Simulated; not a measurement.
# C2H5NSe: ladder of methods at one geometry from a Python script

How do the methods compare on C2H5NSe, in result and in cost? Aim: a ladder of methods at one geometry, for C2H5NSe, run from a script.

Program: an electronic-structure code, driven from Python. The levels of theory stand in the script. These are calculated values, not measurements.

## 1. The structure

Bond lengths: C1–Se2 1.886 Å, Se2–C3 1.926 Å, C3–N4 1.249 Å, C1–H5 1.145 Å, C1–H6 1.159 Å, C1–H7 1.086 Å, C3–H8 1.065 Å, N4–H9 1.088 Å. Angles: C1–Se2–C3 90.4°, Se2–C1–H5 111.8°, Se2–C1–H6 111.5°, Se2–C1–H7 113.1°, H5–C1–H6 104.2°, H5–C1–H7 106.9°, H6–C1–H7 108.8°, Se2–C3–N4 117.7°, Se2–C3–H8 117.5°, N4–C3–H8 124.1°, C3–N4–H9 120.8°.

The script holds or builds the structure itself.

## 2. Script

methods_c2h5nse.py reads:

```python
"""One geometry of C2H5NSe, method by method."""

import dft as az

BASIS = "def2-SVP"

GEOMETRY = """
C    -0.07990    0.91670   -1.18080
Se    1.43300    0.41970   -0.16990
C     0.38580   -0.89000    0.77770
N    -0.07620   -0.56680    1.89270
H     0.15900    1.76050   -1.91680
H    -0.91480    1.35550   -0.50800
H    -0.49250    0.09770   -1.76200
H     0.36860   -1.88120    0.38810
H    -0.69450   -1.25830    2.46180
"""

mol = az.Crystal.molecule()
for line in GEOMETRY.strip().splitlines():
    symbol, *xyz = line.split()
    mol = mol.atom(symbol, [float(v) for v in xyz])

setup = mol.calculation().basis(gaussian=BASIS)

methods = ["mp2", "ccsd", "ccsd_t"]
reports = [setup.correlation(m).run(threads=1).report for m in methods]
print(f"Hartree-Fock reference {reports[0]['reference_energy_ev'] / 27.211386246:.6f} Ha")
best = reports[-1]["free_energy_ev"] - reports[-1]["reference_energy_ev"]
for method, each in zip(methods, reports):
    gained = each["free_energy_ev"] - each["reference_energy_ev"]
    print(f"{method:8s} total {each['free_energy_ev'] / 27.211386246:.6f} Ha  correlation {gained:9.4f} eV  ({100 * gained / best:.1f} % of the last)")
```

## 3. The input behind the calls

The engine receives this input (first run):

```yaml
crystal:
  periodic: [false, false, false]
  atoms:
    - { symbol: C, position_ang: [-0.0799, 0.9167, -1.1808] }
    - { symbol: Se, position_ang: [1.433, 0.4197, -0.1699] }
    - { symbol: C, position_ang: [0.3858, -0.89, 0.7777] }
    - { symbol: "N", position_ang: [-0.0762, -0.5668, 1.8927] }
    - { symbol: H, position_ang: [0.159, 1.7605, -1.9168] }
    - { symbol: H, position_ang: [-0.9148, 1.3555, -0.508] }
    - { symbol: H, position_ang: [-0.4925, 0.0977, -1.762] }
    - { symbol: H, position_ang: [0.3686, -1.8812, 0.3881] }
    - { symbol: H, position_ang: [-0.6945, -1.2583, 2.4618] }
basis:
  gaussian:
    orbitals: def2-SVP
correlation:
  method: mp2
```

## 4. Launch

Launch:

```console
$ python methods_c2h5nse.py
```

Log:

```text
Hartree-Fock reference -2532.482145 Ha
mp2      total -2533.161172 Ha  correlation  -18.4773 eV  (92.3 % of the last)
ccsd     total -2533.194528 Ha  correlation  -19.3849 eV  (96.8 % of the last)
ccsd_t   total -2533.218006 Ha  correlation  -20.0238 eV  (100.0 % of the last)
```

Run time: 27 s. Hardware: 1 thread of Arm Neoverse V2, shared host; peak memory 0.48 GiB.

## 5. What changed from run to run

The engine's inputs for the other runs:

Run 2, against run 1:

```diff
@@ -17 +17 @@
-  method: mp2
+  method: ccsd
```

Run 3, against run 1:

```diff
@@ -17 +17 @@
-  method: mp2
+  method: ccsd_t
```

## 6. What each run gave

From the records of these 3 runs:

```
run  method  energy (eV)  iterations in all  CPU time (s)
  1     mp2  -68930.8271                 12             2
  2    ccsd  -68931.7347                 19           8.8
  3  ccsd_t  -68932.3736                 19            16
```

Correlation energies (total less mean field):

```
method  correlation (eV)  share of the last  miss against the last (eV)  CPU time (s)
   mp2           -18.477             92.3 %                      +1.547             2
  ccsd           -19.385             96.8 %                      +0.639           8.8
ccsd_t           -20.024            100.0 %                      +0.000            16
```

## 7. Results

| quantity | value |
| --- | --- |
| runs compared | 3 |
| correlation energy, last run | -20.024 eV |

In words: mp2 catches 92 % of the correlation energy of ccsd_t. In CPU time, run 3 (ccsd_t) cost about 8.1 times as much as run 1 (mp2). The geometry is a force-field or estimated start, not a minimum of this method, and the basis set is short of its limit. A lower total doesn't mark the better method: functionals have no common bound, and MP2 and coupled cluster aren't variational. Inner cores stay frozen; a filled d shell under the valence of the heavier atoms is correlated with it.
